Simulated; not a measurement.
# K2MgCl4: the cost of one run

Method: DFT PBE, scalar-relativistic, plane waves, PAW.

1 further run of the same task is left out (set aside as unsound or not needed).

## 1. Starting point

Symmetry: I4/mmm, No. 139, tetragonal system. Conventional cell: a = 5.009 Å, b = 5.009 Å, c = 15.761 Å, α = 90.00°, β = 90.00°, γ = 90.00°. K (site symmetry 4mm) has 9 Cl at 3.13 to 3.55 Å as nearest neighbours. Mg (site symmetry 4/mmm) has 6 Cl at 2.50 to 2.51 Å as nearest neighbours. Cl (site symmetry 4mm) has 1 Mg at 2.51 Å and 5 K at 3.13 to 3.55 Å as nearest neighbours. Around Cl (site symmetry mmm) lie 2 Mg at 2.50 Å and 4 K at 3.36 Å.

As a file:

```
CELL_PARAMETERS angstrom
-2.50466 2.50466 7.88039
2.50466 -2.50466 7.88039
2.50466 2.50466 -7.88039
ATOMIC_POSITIONS crystal
K 0.64216 0.64216 0.00000
K 0.35784 0.35784 0.00000
Mg 0.00000 0.00000 0.00000
Cl 0.84056 0.84056 0.00000
Cl 0.15944 0.15944 0.00000
Cl 0.50000 0.00000 0.50000
Cl 0.00000 0.50000 0.50000
```

It goes back to an entry of the Materials Project, which need not be the stable form.

It is the result of an earlier relaxation at this level (volume 28.25 Å³/atom; gap on the mesh: 4.75 eV).

## 2. The reference cell

The reference gives a free energy of -9330.8709 eV, pressure 0.00 GPa, largest force 0.001 eV/Å and gap on the mesh 4.75 eV. It was computed beforehand with the settings of the runs below.

## 3. The scan: freezing in a mode

Mode 19 of the phonon run on this cell, counted from the lowest, is frozen in: each atom moves by x times its row below, so x is the largest displacement.

```
atom     ux     uy      uz
  K1  0.000  0.000   0.003
  K2  0.000  0.000   0.003
 Mg3  0.000  0.000   1.000
 Cl4  0.000  0.000  -0.381
 Cl5  0.000  0.000  -0.381
 Cl6  0.000  0.000   0.035
 Cl7  0.000  0.000   0.035
```

## 4. At x = -0.120 Å

File input.yaml:

```yaml
crystal:
  lattice:
    - [-2.5046555056, 2.5046555056, 7.8803885007]
    - [2.5046555056, -2.5046555056, 7.8803885007]
    - [2.5046555056, 2.5046555056, -7.8803885007]
  atoms:
    - { symbol: K, position: [0.6421342487, 0.6421342487, 0.0] }
    - { symbol: K, position: [0.3578193289, 0.3578193289, 0.0] }
    - { symbol: Mg, position: [-0.0076138378, -0.0076138378, 0.0] }
    - { symbol: Cl, position: [0.8434624121, 0.8434624121, 0.0] }
    - { symbol: Cl, position: [0.1623356397, 0.1623356397, 0.0] }
    - { symbol: Cl, position: [0.4997366492, -0.0002633508, 0.5] }
    - { symbol: Cl, position: [-0.0002633508, 0.4997366492, 0.5] }
basis:
  ecutwfc: 420
kpoints:
  mp_grid: { grid: [6, 6, 6] }
hamiltonian:
  xc: pbe
scf:
  occupations: { method: gaussian, width: 0.05 }
output:
  forces: true
  stress: true
  eigenvalues: true
```

On the command line:

```sh
dft run input.yaml --threads 2 --pin off --max-ram 5120MiB --backend cpu --events-out ev --progress --plain --runs-dir out
```

What time and memory should one allow on 2 threads of Arm Neoverse V2, shared host?

About 8.1 s, with a peak of 0.46 GiB.
